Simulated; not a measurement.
# Te2S3: a trial structure relaxed, part 3 of 3

Aim: relax Te2S3 from this start, A-type sesquioxide type (P-3m1, No. 164), and see where it ends.

DFT r2SCAN, scalar-relativistic, plane waves, PAW. Earlier steps stand in the parts before.

## (4) The relaxation

The input, input.yaml:

```yaml
crystal:
  lattice:
    - [4.1878491923, 0.0, 0.0]
    - [-2.0939245961, 3.6267837877, 0.0]
    - [0.0, 0.0, 8.5469012741]
  atoms:
    - { symbol: Te, position: [0.3333333333, 0.6666666667, 0.1840357902] }
    - { symbol: Te, position: [0.6666666667, 0.3333333333, 0.8159642098] }
    - { symbol: S, position: [0.0, 0.0, 0.0] }
    - { symbol: S, position: [0.3333333333, 0.6666666667, 0.6801938779] }
    - { symbol: S, position: [0.6666666667, 0.3333333333, 0.3198061221] }
basis:
  ecutwfc: 500
kpoints:
  mp_grid: { grid: [12, 12, 6] }
hamiltonian:
  xc: r2scan
scf:
  occupations: { method: gaussian, width: 0.1 }
output:
  forces: true
  stress: true
  eigenvalues: true
relax:
  adjacent_minimum: "off"
  f_tol: 0.01
  max_steps: 80
  cell: { stress_tol: 0.05 }
```

The run is started by

```sh
> dft run input.yaml --threads 1 --pin off --max-ram 2560MiB --backend cpu --events-out ev --progress --plain --runs-dir out
```

Standard output:

```text
Warning: RAYON_NUM_THREADS=1 ignored (pool sized by the plan → 1); use --threads N
Engine: dft, aarch64-unknown-linux-gnu
Pseudopotentials: kind: paw
Pseudopotential: Te, paw, valence charge 16, recommended cutoff 500 eV (meta_gga), Te.paw
Pseudopotential: S, paw, valence charge 6, recommended cutoff 500 eV (meta_gga), S.paw
Functional definition: r2SCAN
  parameter k0 = 0.174
  parameter k1 = 0.065
  parameter a1 = 4.9479
  exchange = r2scan_x(k0 = k0, k1 = k1, a1 = a1)
  correlation = r2scan_c
Crystal: 5 atoms, lattice volume = 129.814 Å³
Basis set: ecut = 500 eV, 3373 PW (Γ), exchange–correlation on 128×128×256 points (64 copies of the dense FFT grid, shifted against one another)
Bands: 30, of which v1, the nominal top of the filled ones, is band 25 counted from 1 (24 counted from 0)
Symmetry: 12 space group operations
Space group: P-3m1 (ITA 164), of the structure as read, at distance tolerance 5.1e-5 Å
k-points: 100 of 864
Non-local potential: Te, projectors of the file, l = 0: 2, l = 1: 2, l = 2: 2, l = 3: 2
Non-local potential: S, projectors of the file, l = 0: 2, l = 1: 2, l = 2: 2
PAW form: soft (Blöchl's): semilocal exchange-correlation on the pseudo side does not see the compensation charge
PAW frozen core: Te, regenerated for the run's functional (the file was generated under x = pbe(κ = 0.804, μ = 0.2195149727645171), c = pbe(β = 0.06672455060314922))
PAW frozen core: S, regenerated for the run's functional (the file was generated under x = pbe(κ = 0.804, μ = 0.2195149727645171), c = pbe(β = 0.06672455060314922))
PAW one-centre angular grid: Te, 590 points (default); XC on 160 Gauss nodes
PAW one-centre angular grid: S, 302 points (default); XC on 160 Gauss nodes
Initial density: superposition of atomic densities (neutral atoms: chi_scale 0, normalization atom), corrected by the library's trained network
Initial wavefunctions: pseudopotential atomic-orbital guess
Functional: x = r2scan, c = r2scan; τ floored in thin density (d = 2e-4 eV/Å³)
SCF iter   1: F=—  HF=-16705.691426 eV  |F-HF|=—  |Δ(HF+E_count)|=         —  Δρ=4.19e-3  dr2=2.36e-2  dr2_τ=1.02e-2  ethr=1.77e-3  ⟨swp⟩=6.7  Hψ=13522  notcnv=0
preconditioner: auto → LDOS  [metal: Δε(μ)=0.008 eV  Ē_g=8.609 eV  σ=0.100 eV  W_gap=0.04  n_scr=36 (ndim 8)  ℏωp=17.9 eV  f_vac=0.062  D(μ)=2.70/eV (n_scr^D=22)  β→1.0]
SCF iter   2: F=—  HF=-16705.712221 eV  |F-HF|=—  |Δ(HF+E_count)|=   2.08e-2  Δρ=1.39e-3  dr2=3.04e-3  dr2_τ=9.28e-5  ethr=4.73e-5  ⟨swp⟩=2.4  Hψ=6317  notcnv=0  defer=58
SCF iter   3: F=—  HF=-16705.712097 eV  |F-HF|=—  |Δ(HF+E_count)|=   1.24e-4  Δρ=7.76e-4  dr2=1.56e-3  dr2_τ=3.50e-5  ethr=6.08e-6  ⟨swp⟩=2.0  Hψ=5468  notcnv=0  defer=58
SCF iter   4: F=—  HF=-16705.711792 eV  |F-HF|=—  |Δ(HF+E_count)|=   3.05e-4  Δρ=2.24e-4  dr2=8.21e-5  dr2_τ=4.73e-6  ethr=3.13e-6  ⟨swp⟩=2.4  Hψ=5217  notcnv=0  defer=58
SCF iter   5: F=—  HF=-16705.711777 eV  |F-HF|=—  |Δ(HF+E_count)|=   1.51e-5  Δρ=6.36e-5  dr2=1.62e-5  dr2_τ=1.33e-7  ethr=1.64e-7  ⟨swp⟩=3.0  Hψ=5631  notcnv=0  defer=58
SCF iter   6: F=—  HF=-16705.711774 eV  |F-HF|=—  |Δ(HF+E_count)|=   2.54e-6  Δρ=1.61e-5  dr2=3.73e-7  dr2_τ=8.61e-9  ethr=3.23e-8  ⟨swp⟩=2.0  Hψ=3732  notcnv=0  defer=58
SCF iter   7: F=-16705.711774 eV  HF=-16705.711774 eV  |F-HF|=9.40e-9  |Δ(HF+E_count)|=   9.16e-8  Δρ=3.89e-6  dr2=3.23e-8  dr2_τ=1.72e-9  ethr=2.00e-10  ⟨swp⟩=8.4  Hψ=14396  notcnv=0
SCF 1 converged in 7 iterations: F = -16705.711774 eV  dr2 = 3.23e-8
relax step   1: F+E_penalty+E_count = -16705.71177421 eV  Δ(F+E_penalty+E_count) = +0.000e0 eV  max|allowed force component| = 2.012e-1 eV/Å  Δτ_max = 0.0000 Å  P = +0.212 GPa  Ω = 129.814 Å³  (7 SCF iters, dr2 threshold 1.00e-7 eV, accepted)
Crystal: 5 atoms, lattice volume = 130.031 Å³
Initial density: handed on by an earlier stage of this run
Initial wavefunctions: those handed on with the density
iter 1 solved again at ethr=4.59e-5 eV; its pass at ethr=3.10e-3 eV (dr2=2.29e-2 eV) is discarded
SCF iter   1: F=—  HF=-16705.584998 eV  |F-HF|=—  |Δ(HF+E_count)|=         —  Δρ=3.36e-3  dr2=2.28e-2  dr2_τ=1.51e-1  ethr=4.59e-5  ⟨swp⟩=1.6  Hψ=14393  notcnv=0
preconditioner: auto → LDOS  [metal: Δε(μ)=0.034 eV  Ē_g=8.513 eV  σ=0.100 eV  W_gap=0.19  n_scr=36 (ndim 8)  ℏωp=17.8 eV  f_vac=0.050  D(μ)=1.67/eV (n_scr^D=4)  β→1.0]
SCF iter   2: F=—  HF=-16705.718153 eV  |F-HF|=—  |Δ(HF+E_count)|=   1.33e-1  Δρ=2.37e-3  dr2=2.43e-2  dr2_τ=9.17e-4  ethr=4.57e-5  ⟨swp⟩=2.0  Hψ=5000  notcnv=0
SCF iter   3: F=—  HF=-16705.714706 eV  |F-HF|=—  |Δ(HF+E_count)|=   3.45e-3  Δρ=5.43e-4  dr2=9.96e-4  dr2_τ=2.41e-5  ethr=4.57e-5  ⟨swp⟩=2.0  Hψ=3601  notcnv=0
SCF iter   4: F=—  HF=-16705.714806 eV  |F-HF|=—  |Δ(HF+E_count)|=   9.98e-5  Δρ=3.81e-4  dr2=3.62e-4  dr2_τ=1.15e-5  ethr=1.99e-6  ⟨swp⟩=2.0  Hψ=5124  notcnv=0
SCF iter   5: F=—  HF=-16705.714729 eV  |F-HF|=—  |Δ(HF+E_count)|=   7.65e-5  Δρ=6.62e-5  dr2=6.61e-6  dr2_τ=3.03e-7  ethr=7.23e-7  ⟨swp⟩=2.0  Hψ=5102  notcnv=0
SCF iter   6: F=—  HF=-16705.714731 eV  |F-HF|=—  |Δ(HF+E_count)|=   1.07e-6  Δρ=2.01e-5  dr2=5.86e-7  dr2_τ=1.63e-8  ethr=1.32e-8  ⟨swp⟩=2.0  Hψ=4052  notcnv=0
SCF iter   7: F=-16705.714731 eV  HF=-16705.714731 eV  |F-HF|=6.10e-9  |Δ(HF+E_count)|=   3.83e-7  Δρ=2.65e-6  dr2=8.15e-9  dr2_τ=4.85e-10  ethr=1.00e-9  ⟨swp⟩=6.9  Hψ=13171  notcnv=0
SCF 2 converged in 7 iterations: F = -16705.714731 eV  dr2 = 8.15e-9
relax step   2: F+E_penalty+E_count = -16705.71473095 eV  Δ(F+E_penalty+E_count) = -2.957e-3 eV  max|allowed force component| = 1.181e-1 eV/Å  Δτ_max = 0.0902 Å  P = -0.322 GPa  Ω = 130.031 Å³  energy of the carried Pulay correction = -2.451e-5 eV  (7 SCF iters, dr2 threshold 5.00e-7 eV, accepted)
Crystal: 5 atoms, lattice volume = 131.039 Å³
iter 1 solved again at ethr=2.26e-5 eV; its pass at ethr=3.10e-3 eV (dr2=1.13e-2 eV) is discarded
SCF iter   1: F=—  HF=-16705.653805 eV  |F-HF|=—  |Δ(HF+E_count)|=         —  Δρ=2.78e-3  dr2=1.12e-2  dr2_τ=6.40e-2  ethr=2.26e-5  ⟨swp⟩=2.3  Hψ=15037  notcnv=0
preconditioner: auto → LDOS  [metal: Δε(μ)=0.022 eV  Ē_g=8.554 eV  σ=0.100 eV  W_gap=0.13  n_scr=36 (ndim 8)  ℏωp=17.8 eV  f_vac=0.062  D(μ)=2.16/eV (n_scr^D=10)  β→1.0]
SCF iter   2: F=—  HF=-16705.721474 eV  |F-HF|=—  |Δ(HF+E_count)|=   6.77e-2  Δρ=1.44e-3  dr2=7.98e-3  dr2_τ=2.45e-4  ethr=2.25e-5  ⟨swp⟩=2.0  Hψ=4925  notcnv=0
SCF iter   3: F=—  HF=-16705.720424 eV  |F-HF|=—  |Δ(HF+E_count)|=   1.05e-3  Δρ=3.79e-4  dr2=4.91e-4  dr2_τ=1.27e-5  ethr=1.60e-5  ⟨swp⟩=2.0  Hψ=3869  notcnv=0
SCF iter   4: F=—  HF=-16705.720397 eV  |F-HF|=—  |Δ(HF+E_count)|=   2.73e-5  Δρ=1.53e-4  dr2=4.58e-5  dr2_τ=1.55e-6  ethr=9.83e-7  ⟨swp⟩=3.0  Hψ=5664  notcnv=0
SCF iter   5: F=—  HF=-16705.720398 eV  |F-HF|=—  |Δ(HF+E_count)|=   1.21e-6  Δρ=4.29e-5  dr2=2.34e-6  dr2_τ=2.05e-7  ethr=9.15e-8  ⟨swp⟩=2.0  Hψ=5454  notcnv=0
SCF iter   6: F=-16705.720399 eV  HF=-16705.720399 eV  |F-HF|=1.20e-7  |Δ(HF+E_count)|=   1.34e-7  Δρ=1.04e-5  dr2=1.30e-7  dr2_τ=4.68e-9  ethr=1.00e-9  ⟨swp⟩=7.0  Hψ=13999  notcnv=0
SCF 3 converged in 6 iterations: F = -16705.720399 eV  dr2 = 1.30e-7
relax step   3: F+E_penalty+E_count = -16705.72039866 eV  Δ(F+E_penalty+E_count) = -5.668e-3 eV  max|allowed force component| = 3.546e-2 eV/Å  Δτ_max = 0.0594 Å  P = -0.041 GPa  Ω = 131.039 Å³  energy of the carried Pulay correction = -1.376e-4 eV  (6 SCF iters, dr2 threshold 5.00e-7 eV, accepted)
Crystal: 5 atoms, lattice volume = 130.455 Å³
iter 1 solved again at ethr=1.42e-6 eV; its pass at ethr=3.10e-3 eV (dr2=7.08e-4 eV) is discarded
SCF iter   1: F=—  HF=-16705.720015 eV  |F-HF|=—  |Δ(HF+E_count)|=         —  Δρ=7.21e-4  dr2=6.05e-4  dr2_τ=2.33e-3  ethr=1.42e-6  ⟨swp⟩=2.1  Hψ=14903  notcnv=0
preconditioner: auto → LDOS  [metal: Δε(μ)=0.023 eV  Ē_g=8.559 eV  σ=0.100 eV  W_gap=0.13  n_scr=36 (ndim 8)  ℏωp=17.8 eV  f_vac=0.058  D(μ)=2.13/eV (n_scr^D=4)  β→1.0]
SCF iter   2: F=—  HF=-16705.721278 eV  |F-HF|=—  |Δ(HF+E_count)|=   1.26e-3  Δρ=3.59e-4  dr2=6.22e-4  dr2_τ=9.52e-6  ethr=1.21e-6  ⟨swp⟩=2.0  Hψ=4537  notcnv=0
SCF iter   3: F=—  HF=-16705.721168 eV  |F-HF|=—  |Δ(HF+E_count)|=   1.10e-4  Δρ=8.98e-5  dr2=1.68e-5  dr2_τ=7.32e-7  ethr=1.21e-6  ⟨swp⟩=2.0  Hψ=4009  notcnv=0
SCF iter   4: F=—  HF=-16705.721170 eV  |F-HF|=—  |Δ(HF+E_count)|=   1.50e-6  Δρ=3.14e-5  dr2=1.97e-6  dr2_τ=1.08e-7  ethr=3.36e-8  ⟨swp⟩=2.0  Hψ=5124  notcnv=0
SCF iter   5: F=-16705.721169 eV  HF=-16705.721169 eV  |F-HF|=1.50e-8  |Δ(HF+E_count)|=   3.46e-7  Δρ=4.85e-6  dr2=3.40e-8  dr2_τ=2.43e-9  ethr=1.57e-10  ⟨swp⟩=4.8  Hψ=15182  notcnv=0
SCF 4 converged in 5 iterations: F = -16705.721169 eV  dr2 = 3.40e-8
relax step   4: F+E_penalty+E_count = -16705.72116926 eV  Δ(F+E_penalty+E_count) = -7.706e-4 eV  max|allowed force component| = 7.794e-4 eV/Å  Δτ_max = 0.0169 Å  P = +0.009 GPa  Ω = 130.455 Å³  energy of the carried Pulay correction = -7.213e-5 eV  (5 SCF iters, dr2 threshold 7.86e-8 eV, accepted)
Initial wavefunctions: pseudopotential atomic-orbital guess (no wavefunctions were taken with the density)
iter 1 solved again at ethr=1.90e-7 eV; its pass at ethr=3.10e-3 eV (dr2=9.49e-5 eV) is discarded
SCF iter   1: F=—  HF=-16705.721243 eV  |F-HF|=—  |Δ(HF+E_count)|=         —  Δρ=9.02e-6  dr2=3.72e-8  dr2_τ=1.47e-8  ethr=1.90e-7  ⟨swp⟩=3.3  Hψ=22065  notcnv=0
eigensolver tolerance schedule: the retry pair's looser diagonalisation over-reported the residual by 2553.56 of it (diagonalisation noise at 0.19 of the residual, at the tolerance the schedule requests for it); recorded, not acted on — ethr = c·dr2/N_el stays at c = 1.0e-1
preconditioner: auto → LDOS  [metal: Δε(μ)=0.023 eV  Ē_g=8.559 eV  σ=0.100 eV  W_gap=0.13  n_scr=36 (ndim 8)  ℏωp=17.8 eV  f_vac=0.058  D(μ)=2.14/eV (n_scr^D=4)  β→1.0]
SCF iter   2: F=—  HF=-16705.721243 eV  |F-HF|=—  |Δ(HF+E_count)|=   5.01e-7  Δρ=1.87e-6  dr2=7.30e-9  dr2_τ=4.34e-10  ethr=7.43e-11  ⟨swp⟩=2.9  Hψ=6791  notcnv=0
SCF iter   3: F=—  HF=-16705.721243 eV  |F-HF|=—  |Δ(HF+E_count)|=   1.65e-9  Δρ=1.09e-6  dr2=3.88e-9  dr2_τ=7.79e-11  ethr=1.46e-11  ⟨swp⟩=2.0  Hψ=5536  notcnv=0
SCF iter   4: F=—  HF=-16705.721243 eV  |F-HF|=—  |Δ(HF+E_count)|=  6.11e-10  Δρ=3.97e-7  dr2=3.50e-10  dr2_τ=9.81e-12  ethr=7.76e-12  ⟨swp⟩=3.0  Hψ=5687  notcnv=0
SCF iter   5: F=-16705.721243 eV  HF=-16705.721243 eV  |F-HF|=7.28e-12  |Δ(HF+E_count)|=  5.09e-11  Δρ=9.81e-8  dr2=2.60e-11  dr2_τ=1.60e-12  ethr=1.00e-12  ⟨swp⟩=4.0  Hψ=12289  notcnv=0
SCF 5 converged in 5 iterations: F = -16705.721243 eV  dr2 = 2.60e-11
relax step   5: F+E_penalty+E_count = -16705.72124266 eV  Δ(F+E_penalty+E_count) = -7.340e-5 eV  max|allowed force component| = 8.117e-4 eV/Å  Δτ_max = 0.0000 Å  P = +0.009 GPa  Ω = 130.455 Å³  stress off target by 4.93e-2 GPa  SCF on the basis re-selected at this cell (its energy is not comparable with the rows above)  (5 SCF iters)
basis re-selected at this cell: Δ(F+E_penalty+E_count) = -7.340e-5 eV, ΔP = +0.000 GPa vs the last step (what re-selecting the basis moved, of the pressure what is left beyond the Pulay correction that the steps carried, after the strain that the cell walked since its last selection, with what the two solves' SCF thresholds leave and, on support functions, any second-order correction that the steps lacked; it is no measure of the basis error at this ecutwfc). This SCF's stress stands 4.93e-2 GPa from its target on what of the cell is left free (relax.cell.stress_tol is 5.00e-2 GPa) and its largest allowed force component is 8.12e-4 eV/Å (relax.f_tol is 1.00e-2 eV/Å): within both
SCF converged after 5 iterations
Free energy (F): -16705.721243 eV
Harris-Foulkes:  -16705.721243 eV  (|F-HF|=7.28e-12)
Internal energy: -16705.710568 eV  (E = F + TS)
E sigma→0 (E₀):  -16705.715905 eV
Entropy (-TS):   -0.010675 eV (-2.135 meV/atom)
Fermi energy:    7.391868 eV
--- Per-component energies (eV) ---
  E_band       = -616.294134
  E_kinetic    = 672.943139
  E_local      = -3657.991997  (includes V_loc(G=0)·N_el)
  E_nonlocal   = -535.692933
  E_hartree    = 2086.915394
  E_xc         = -501.683109
  E_vxc        = -502.821308  (∫ρ·V_xc dr)
  E_paw        = -11198.948692  (= ΣΔE_a)
  E_vpaw       = -794.109276  (= ΣTr[D̂ρ^β])
  E_aug_tail   = -0.000069  (compensation charges beyond the density's cutoff)
  E_vtau       = 27.547724  (kinetic-family band-sum trace: ∫τ·v_τ [+ j·A + Jᵃ·Aᵃ] dr)
  E_ewald      = -3571.492711
  E_core_change = 0.240411  (= ΣΔE_core)
  E_smearing   = -0.010675  (= −TS)
  E_closure    = 0.000000  (closes the sum)
  Σ components = -16705.721243   (vs F -16705.721243, Δ=0.00e0)
--- Forces (eV/Å), atoms counted from 1 ---
  atom   1  Te    -0.00000000    -0.00000000     0.00071873
  atom   2  Te     0.00000000     0.00000000    -0.00071873
  atom   3  S      0.00000000     0.00000000     0.00000000
  atom   4  S     -0.00000000    -0.00000000    -0.00081171
  atom   5  S      0.00000000     0.00000000     0.00081171
  max |Σ_I F_I| component: 3.70e-17 eV/Å
--- Stress (GPa, compression-positive) ---
       -0.010573       0.000000       0.000000
        0.000000      -0.010573       0.000000
        0.000000       0.000000       0.049283
  P = ⅓ Tr σ = 0.0094 GPa (0.094 kbar)
--- Band table (eV; the first three rows and the last of 100) ---
  k-point 0: bands = ["-31.8822", "-31.8822", "-31.8821", "-31.8821", "-31.7801", "-31.7801", "-31.7788", "-31.7788", "-31.7491", "-31.7488", "-8.7310", "-7.8789", "-6.1820", "-2.5771", "-1.5091", "3.2154", "3.2154", "3.2157", "3.2157", "4.2303", "4.2303", "4.4345", "4.4530", "5.6976", "5.8730", "6.9308", "6.9308", "7.4104", "8.5084", "8.5084"]
  k-point 1: bands = ["-31.8822", "-31.8822", "-31.8821", "-31.8821", "-31.7801", "-31.7801", "-31.7788", "-31.7788", "-31.7491", "-31.7488", "-8.7179", "-7.9103", "-6.1496", "-2.6169", "-1.4857", "3.1782", "3.1782", "3.2591", "3.2591", "4.2204", "4.2204", "4.3067", "4.6188", "5.6091", "5.9149", "6.9281", "6.9281", "7.4395", "8.5241", "8.5241"]
  k-point 2: bands = ["-31.8822", "-31.8822", "-31.8821", "-31.8821", "-31.7801", "-31.7801", "-31.7788", "-31.7788", "-31.7491", "-31.7488", "-8.6892", "-7.9738", "-6.0861", "-2.6932", "-1.4430", "3.1541", "3.1541", "3.2963", "3.2963", "4.2002", "4.2002", "4.2181", "4.8140", "5.4290", "5.9749", "6.9228", "6.9228", "7.4935", "8.5558", "8.5558"]
  k-point 99: bands = ["-31.8811", "-31.8811", "-31.8807", "-31.8803", "-31.7814", "-31.7804", "-31.7804", "-31.7790", "-31.7473", "-31.7473", "-6.2279", "-6.2221", "-6.2221", "-5.2001", "-5.2001", "0.6099", "1.7131", "1.7131", "1.9244", "3.3891", "3.3891", "4.7106", "6.1125", "6.1125", "8.5314", "8.5314", "9.4854", "10.0660", "10.0660", "10.3772"]
--- Relaxed structure (4 steps of the walk, 4 accepted, 1 SCFs on fresh bases) ---
  F+E_penalty+E_count = -16705.72124266 eV   max|allowed force component| = 8.117e-4 eV/Å   (the final SCF, on the basis selected at the relaxed cell)
  cell:  # Å, volume = 130.4548 Å³
    - [4.191154999678825, -2.8890184137559916e-11, -5.558704350020839e-19]
    - [-2.095577499814393, 3.629646700934469, 1.1117408700041867e-18]
    - [-1.1344653331512529e-18, 1.964951596474851e-18, 8.575551936135033]
  atoms:
    - { symbol: Te, position: [0.33333333333333337, 0.6666666666666667, 0.18940247571195018] }
    - { symbol: Te, position: [0.6666666666666667, 0.33333333333333337, 0.8105975242880499] }
    - { symbol: S, position: [-9.193965111713838e-35, -3.770310943652658e-34, -4.871164658190979e-19] }
    - { symbol: S, position: [0.33333333333333337, 0.6666666666666667, 0.6791868741645537] }
    - { symbol: S, position: [0.6666666666666667, 0.33333333333333337, 0.32081312583544636] }
```

Wall time 7.6 min (1 thread of Arm Neoverse N1, shared host); peak memory 0.9 GiB.

The steps of the relaxation:

```
step  energy from step 1 (eV/cell)  largest force component (eV/Å)  pressure (GPa)  volume (Å³)
   1                        0.0000                          0.2012            0.21       129.81
   2                       -0.0030                          0.1181           -0.32       130.03
   3                       -0.0086                          0.0355           -0.04       131.04
   4                       -0.0094                          0.0008            0.01       130.45
   5                       -0.0095                          0.0008            0.01       130.45
```

Step 1 is the start. Step 5 repeats the geometry before it on a plane-wave basis chosen anew for that cell, so its energy need not be comparable with the rows above.

|  | before | after | change |
| --- | --- | --- | --- |
| a (Å) | 4.188 | 4.191 | +0.1 % |
| b (Å) | 4.188 | 4.191 | +0.1 % |
| c (Å) | 8.547 | 8.576 | +0.3 % |
| volume (Å³/atom) | 25.96 | 26.09 | +0.5 % |
| shortest distance (Å) | 2.682 | 2.669 | -0.5 % |
| space group (0.01 Å) | P-3m1 | P-3m1 | same |

The run keeps the 12 symmetry operations of the start, so it could not have lowered the symmetry.

## (5) Variant: eigensolver.kind davidson

The input, input.yaml:

```yaml
crystal:
  lattice:
    - [4.1911549997, 0.0, 0.0]
    - [-2.0955774998, 3.6296467009, 0.0]
    - [0.0, 0.0, 8.5755519361]
  atoms:
    - { symbol: Te, position: [0.3333333333, 0.6666666667, 0.1894024757] }
    - { symbol: Te, position: [0.6666666667, 0.3333333333, 0.8105975243] }
    - { symbol: S, position: [0.0, 0.0, 0.0] }
    - { symbol: S, position: [0.3333333333, 0.6666666667, 0.6791868742] }
    - { symbol: S, position: [0.6666666667, 0.3333333333, 0.3208131258] }
basis:
  ecutwfc: 500
kpoints:
  mp_grid: { grid: [12, 12, 6] }
hamiltonian:
  xc: r2scan
scf:
  occupations: { method: gaussian, width: 0.1 }
  eigensolver: { kind: davidson }
output:
  forces: true
  eigenvalues: true
  stress: true
```

The run is started by

```sh
> dft run input.yaml --threads 1 --pin off --max-ram 2560MiB --backend cpu --events-out ev --progress --plain --runs-dir out
```

Standard output (excerpt; [...] marks lines left out):

```text
Warning: RAYON_NUM_THREADS=1 ignored (pool sized by the plan → 1); use --threads N
[...]
Pseudopotentials: kind: paw
Pseudopotential: Te, paw, valence charge 16, recommended cutoff 500 eV (meta_gga), Te.paw
Pseudopotential: S, paw, valence charge 6, recommended cutoff 500 eV (meta_gga), S.paw
Functional definition: r2SCAN
[...]
Crystal: 5 atoms, lattice volume = 130.455 Å³
[...]
  atom   2  Te     0.00000000    -0.00000000    -0.00069851
  atom   3  S      0.00000000     0.00000000     0.00000000
  atom   4  S     -0.00000000     0.00000000    -0.00081470
  atom   5  S      0.00000000    -0.00000000     0.00081470
[...]
--- Stress (GPa, compression-positive) ---
       -0.010545       0.000000       0.000000
        0.000000      -0.010545      -0.000000
        0.000000      -0.000000       0.049183
  P = ⅓ Tr σ = 0.0094 GPa (0.094 kbar)
--- Band table (eV; the first three rows and the last of 100) ---
[...]
```

Wall time 2 min (1 thread of Arm Neoverse N1, shared host); peak memory 0.82 GiB.

```
    run     ending  energy change  pressure (GPa)  gap (eV)  force (eV/Å)  cycles     time
 step 4  converged              0             0.0      0.00          0.00       -  7.6 min
variant  converged   0.0 meV/atom             0.0      0.00          0.00       7    2 min
```

With the changed solver the energy agrees within 0.5 meV/atom.

## (6) Results

What follows sums up all 3 parts. Changes of volume or cell count from the first structure of part 1.

Formation energies count from the elements, computed with the same settings in runs not shown here.

| quantity | value |
| --- | --- |
| cell | a = 4.191 Å, b = 4.191 Å, c = 8.576 Å, α = 90.00°, β = 90.00°, γ = 120.00° |
| space group | P-3m1 (No. 164) |
| volume | 26.09 Å³/atom |
| gap on the mesh | none (metal) |
| formation energy from the elements | +0.276 eV/atom |

**Reading.** The space group stayed P-3m1, and from the first guess the volume went from 25.21 to 26.09 Å³/atom. The formation energy of +0.28 eV/atom is positive, so the elements lie lower than this structure; another structure of the compound can lie lower. Spin-orbit coupling is left out for Te. Layers here are held mostly by dispersion, which this level lacks, so their spacing and the stiffness across them are unreliable there.
